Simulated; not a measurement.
**MoHS₂ClO: geometry optimisation**

Aim: relax MoHS₂ClO at this level.

Program: an electronic-structure code. Level of theory: RKS wB97M-V/def2-SVP. These are calculated values, not measurements.

### Step 1. The starting structure

SMILES `[OH][Mo](=[S])(=[S])[Cl]`, 6 atoms, charge 0, spin multiplicity 1.

Atoms are counted from 1 here; the program's logs count them from 0.

Bond lengths: O1–Mo2 1.868 Å, O1–H6 0.978 Å, Mo2–S3 2.124 Å, Mo2–S4 2.123 Å, Mo2–Cl5 2.269 Å. Angles: Mo2–O1–H6 120.6°, O1–Mo2–S3 108.2°, O1–Mo2–S4 109.9°, O1–Mo2–Cl5 111.6°, S3–Mo2–S4 108.7°, S3–Mo2–Cl5 109.5°, S4–Mo2–Cl5 108.8°.

As a file:

```
O    -0.7892    0.5695    1.1743
Mo    0.3112   -0.1275   -0.1648
S     1.8167   -1.3066    0.7598
S    -0.8252   -1.3666   -1.4613
Cl    1.2827    1.5179   -1.3892
H    -1.7541    0.6492    1.0351
```

### Step 2. Relaxation

File input.yaml:

```yaml
crystal:
  periodic: [false, false, false]
  atoms:
    - { symbol: O, position_ang: [-0.78922, 0.569537, 1.174315] }
    - { symbol: Mo, position_ang: [0.311218, -0.127489, -0.164841] }
    - { symbol: S, position_ang: [1.816725, -1.30661, 0.759828] }
    - { symbol: S, position_ang: [-0.825186, -1.366564, -1.461312] }
    - { symbol: Cl, position_ang: [1.282703, 1.517906, -1.389248] }
    - { symbol: H, position_ang: [-1.754141, 0.64922, 1.035057] }
basis:
  gaussian: { orbitals: def2-SVP }
hamiltonian:
  xc: { name: wB97M-V }
output:
  forces: true
relax:
  f_tol: 0.003
  max_steps: 120
```

On the command line:

```console
> dft run input.yaml --threads 1 --pin off --max-ram 2560MiB --backend cpu --events-out ev --progress --plain --runs-dir out
```

The log of the run:

```text
Warning: RAYON_NUM_THREADS=1 ignored (pool sized by the plan → 1); use --threads N
The last accepted step is kept in <dir> (removed where the run ends without a failure and the disk answers)
Engine: dft, x86_64-unknown-linux-gnu
Functional definition: wB97M-V
  parameter omega = 0.3/bohr
  parameter cx = 0.15
  parameter cx01 = 1.007
  parameter cx10 = 0.259
  parameter css00 = 0.443
  parameter css04 = -1.437
  parameter css10 = -4.535
  parameter css20 = -3.390
  parameter css43 = 4.278
  parameter cos00 = 1.000
  parameter cos10 = 1.358
  parameter cos20 = 2.924
  parameter cos21 = -8.812
  parameter cos60 = -1.390
  parameter cos61 = 9.142
  parameter b = 6.0
  parameter c = 0.01
  gx(w, u) = 1 - cx + cx01*u + cx10*w
  gss(w, u) = css00 + css04*u^4 + css10*w + css20*w^2 + css43*w^4*u^3
  gos(w, u) = cos00 + cos10*w + (cos20 + cos21*u)*w^2 + (cos60 + cos61*u)*w^6
  exchange = spin_sum(e_x_unif_sr(omega)*gx(b97_w, b97_u_x)) + cx*exact_x_sr(omega) + exact_x_lr(omega)
  correlation = spin_sum(e_c_pw_mod_same_spin*gss(b97_w, b97_u_same))
      + integral(e_c_pw_mod_opposite_spin*gos(b97_w_opposite, b97_u_opposite)) + vv10(b, c)
1070 factors; integrals over basis functions are off by at most 2.2e-4 eV
300 factors; integrals over basis functions are off by at most 5.3e-7 eV
mean field evaluation 1: about -38093.3067 eV, gradient 5.4e1 eV
mean field evaluation 2: about -38062.3268 eV, gradient 1.4e2 eV
mean field evaluation 4: about -38099.4487 eV, gradient 8.9e0 eV
mean field evaluation 8: about -38099.6672 eV, gradient 1.2e-1 eV
mean field evaluation 16: about -38099.6674 eV, gradient 1.5e-3 eV
mean field -38099.66743720 eV, -1400.1369534350 hartree, gradient 3.4e-5 eV, S^2 0.000000; 0 other end points of the search recorded, 0 dependent functions left out
the calculation of the forces begins
reference -38099.66751690 eV, -1400.1369563640 hartree; 36, 36 occupied and 68, 68 virtual orbitals, 1070 factors
relax step   1: F+E_penalty+E_count = -38099.66743720 eV  Δ(F+E_penalty+E_count) = +0.000e0 eV  max|allowed force component| = 1.139e0 eV/Å  Δτ_max = 0.0000 Å  (40 SCF iters, accepted)
these checks for a lower state are left out or cut short: starts, cluster_reference, orbital_swaps, neighbouring_geometries, increment
1070 factors; integrals over basis functions are off by at most 2.1e-4 eV
300 factors; integrals over basis functions are off by at most 5.2e-7 eV
mean field -38099.70135097 eV, -1400.1381997429 hartree, gradient 1.4e-5 eV, S^2 0.000000; 0 other end points of the search recorded, 0 dependent functions left out
the calculation of the forces begins
reference -38099.70143076 eV, -1400.1382026754 hartree; 36, 36 occupied and 68, 68 virtual orbitals, 1070 factors
relax step   2: F+E_penalty+E_count = -38099.70135097 eV  Δ(F+E_penalty+E_count) = -3.391e-2 eV  max|allowed force component| = 1.009e0 eV/Å  Δτ_max = 0.0554 Å  (44 SCF iters, accepted)
these checks for a lower state are left out or cut short: starts, cluster_reference, orbital_swaps, neighbouring_geometries, increment
1070 factors; integrals over basis functions are off by at most 2.1e-4 eV
300 factors; integrals over basis functions are off by at most 5.2e-7 eV
mean field evaluation 32: about -38099.6754 eV, gradient 4.9e0 eV
mean field -38099.72709795 eV, -1400.1391459271 hartree, gradient 2.6e-5 eV, S^2 0.000000; 0 other end points of the search recorded, 0 dependent functions left out
the calculation of the forces begins
reference -38099.72717772 eV, -1400.1391488584 hartree; 36, 36 occupied and 68, 68 virtual orbitals, 1070 factors
relax step   3: F+E_penalty+E_count = -38099.72709795 eV  Δ(F+E_penalty+E_count) = -2.575e-2 eV  max|allowed force component| = 1.334e-1 eV/Å  Δτ_max = 0.0227 Å  (42 SCF iters, accepted)
these checks for a lower state are left out or cut short: starts, cluster_reference, orbital_swaps, neighbouring_geometries, increment
1070 factors; integrals over basis functions are off by at most 2.1e-4 eV
300 factors; integrals over basis functions are off by at most 5.2e-7 eV
mean field -38099.72593236 eV, -1400.1391030923 hartree, gradient 1.9e-5 eV, S^2 0.000000; 0 other end points of the search recorded, 0 dependent functions left out
the calculation of the forces begins
reference -38099.72601210 eV, -1400.1391060229 hartree; 36, 36 occupied and 68, 68 virtual orbitals, 1070 factors
relax step   4: F+E_penalty+E_count = -38099.72593236 eV  Δ(F+E_penalty+E_count) = +1.166e-3 eV  max|allowed force component| = 1.994e-1 eV/Å  Δτ_max = 0.0196 Å  (45 SCF iters, rejected (line search))
these checks for a lower state are left out or cut short: starts, cluster_reference, orbital_swaps, neighbouring_geometries, increment
1070 factors; integrals over basis functions are off by at most 2.1e-4 eV
300 factors; integrals over basis functions are off by at most 5.2e-7 eV
mean field -38099.72835596 eV, -1400.1391921581 hartree, gradient 1.7e-5 eV, S^2 0.000000; 0 other end points of the search recorded, 0 dependent functions left out
the calculation of the forces begins
reference -38099.72843571 eV, -1400.1391950887 hartree; 36, 36 occupied and 68, 68 virtual orbitals, 1070 factors
relax step   5: F+E_penalty+E_count = -38099.72835596 eV  Δ(F+E_penalty+E_count) = -1.258e-3 eV  max|allowed force component| = 3.536e-2 eV/Å  Δτ_max = 0.0097 Å  (46 SCF iters, accepted)
these checks for a lower state are left out or cut short: starts, cluster_reference, orbital_swaps, neighbouring_geometries, increment
1070 factors; integrals over basis functions are off by at most 2.1e-4 eV
300 factors; integrals over basis functions are off by at most 5.2e-7 eV
mean field -38099.72881966 eV, -1400.1392091986 hartree, gradient 1.8e-5 eV, S^2 0.000000; 0 other end points of the search recorded, 0 dependent functions left out
the calculation of the forces begins
reference -38099.72889939 eV, -1400.1392121286 hartree; 36, 36 occupied and 68, 68 virtual orbitals, 1070 factors
relax step   6: F+E_penalty+E_count = -38099.72881966 eV  Δ(F+E_penalty+E_count) = -4.637e-4 eV  max|allowed force component| = 4.535e-2 eV/Å  Δτ_max = 0.0139 Å  (44 SCF iters, accepted)
these checks for a lower state are left out or cut short: starts, cluster_reference, orbital_swaps, neighbouring_geometries, increment
1070 factors; integrals over basis functions are off by at most 2.1e-4 eV
300 factors; integrals over basis functions are off by at most 5.3e-7 eV
mean field evaluation 64: about -38099.7289 eV, gradient 4.2e-4 eV
mean field -38099.72891925 eV, -1400.1392128586 hartree, gradient 1.8e-5 eV, S^2 0.000000; 0 other end points of the search recorded, 0 dependent functions left out
the calculation of the forces begins
reference -38099.72899896 eV, -1400.1392157880 hartree; 36, 36 occupied and 68, 68 virtual orbitals, 1070 factors
relax step   7: F+E_penalty+E_count = -38099.72891925 eV  Δ(F+E_penalty+E_count) = -9.959e-5 eV  max|allowed force component| = 1.111e-2 eV/Å  Δτ_max = 0.0122 Å  (45 SCF iters, accepted)
these checks for a lower state are left out or cut short: starts, cluster_reference, orbital_swaps, neighbouring_geometries, increment
1070 factors; integrals over basis functions are off by at most 2.1e-4 eV
300 factors; integrals over basis functions are off by at most 5.3e-7 eV
mean field -38099.72896529 eV, -1400.1392145504 hartree, gradient 1.2e-5 eV, S^2 0.000000; 0 other end points of the search recorded, 0 dependent functions left out
the calculation of the forces begins
reference -38099.72904500 eV, -1400.1392174798 hartree; 36, 36 occupied and 68, 68 virtual orbitals, 1070 factors
relax step   8: F+E_penalty+E_count = -38099.72896529 eV  Δ(F+E_penalty+E_count) = -4.604e-5 eV  max|allowed force component| = 3.748e-3 eV/Å  Δτ_max = 0.0062 Å  (36 SCF iters, accepted)
these checks for a lower state are left out or cut short: starts, cluster_reference, orbital_swaps, neighbouring_geometries, increment
1070 factors; integrals over basis functions are off by at most 2.1e-4 eV
300 factors; integrals over basis functions are off by at most 5.3e-7 eV
mean field -38099.72896865 eV, -1400.1392146740 hartree, gradient 4.4e-5 eV, S^2 0.000000; 0 other end points of the search recorded, 0 dependent functions left out
the calculation of the forces begins
reference -38099.72904836 eV, -1400.1392176033 hartree; 36, 36 occupied and 68, 68 virtual orbitals, 1070 factors
relax step   9: F+E_penalty+E_count = -38099.72896865 eV  Δ(F+E_penalty+E_count) = -3.362e-6 eV  max|allowed force component| = 9.437e-4 eV/Å  Δτ_max = 0.0008 Å  (31 SCF iters, accepted)
1070 factors; integrals over basis functions are off by at most 2.1e-4 eV
300 factors; integrals over basis functions are off by at most 5.3e-7 eV
mean field evaluation 96: about -38099.7290 eV, gradient 2.3e-4 eV
mean field -38099.72896865 eV, -1400.1392146740 hartree, gradient 4.4e-5 eV, S^2 0.000000; 1 other end points of the search recorded, 0 dependent functions left out
the calculation of the forces begins
reference -38099.72904836 eV, -1400.1392176033 hartree; 36, 36 occupied and 68, 68 virtual orbitals, 1070 factors
Total energy: -38099.72904836 eV, -1400.1392176033 hartree
Atom 0 at    -0.788218     0.573318     1.142047 Å, force    -0.000519     0.000334     0.000458 eV/Å
Atom 1 at     0.306444    -0.140023    -0.165067 Å, force     0.000072    -0.000740    -0.000718 eV/Å
Atom 2 at     1.787492    -1.293540     0.742385 Å, force    -0.000753    -0.000170    -0.000209 eV/Å
Atom 3 at    -0.791386    -1.358747    -1.452676 Å, force     0.000482    -0.000071     0.000814 eV/Å
Atom 4 at     1.277871     1.503632    -1.380515 Å, force     0.000584     0.000944    -0.000507 eV/Å
Atom 5 at    -1.750104     0.651360     1.067624 Å, force     0.000134    -0.000296     0.000162 eV/Å
Dipole moment:    -0.468582     0.084637     0.127524 e Å
```

It took 3.9 min on 1 thread of Intel Xeon at 2.70GHz, shared host; peak memory 0.4 GiB.

Relaxation path: (the energy doesn't fall at every step)

```tsv
step	energy from step 1 (eV)	largest force component (eV/Å)
1	0.0000	1.1391
2	-0.0339	1.0089
3	-0.0597	0.1334
4	-0.0585	0.1994
5	-0.0609	0.0354
6	-0.0614	0.0453
7	-0.0615	0.0111
8	-0.0615	0.0037
9	-0.0615	0.0009
```

Bonds that changed most:

```tsv
bond	before (Å)	after (Å)	change (Å)
Mo2–S3	2.124	2.085	-0.039
Mo2–S4	2.123	2.085	-0.038
O1–Mo2	1.868	1.848	-0.020
O1–H6	0.978	0.968	-0.010
Mo2–Cl5	2.269	2.263	-0.006
```

### Step 3. What came out

```
             quantity      value
        energy gained  0.0615 eV
root mean square move    0.030 Å
        dipole moment     2.37 D
```

**Reading.** Bond lengths: O1–Mo2 1.848 Å, O1–H6 0.968 Å, Mo2–S3 2.085 Å, Mo2–S4 2.085 Å, Mo2–Cl5 2.263 Å. Angles: Mo2–O1–H6 124.4°, O1–Mo2–S3 109.1°, O1–Mo2–S4 110.5°, O1–Mo2–Cl5 110.7°, S3–Mo2–S4 108.6°, S3–Mo2–Cl5 109.3°, S4–Mo2–Cl5 108.6°. No frequencies were computed here.
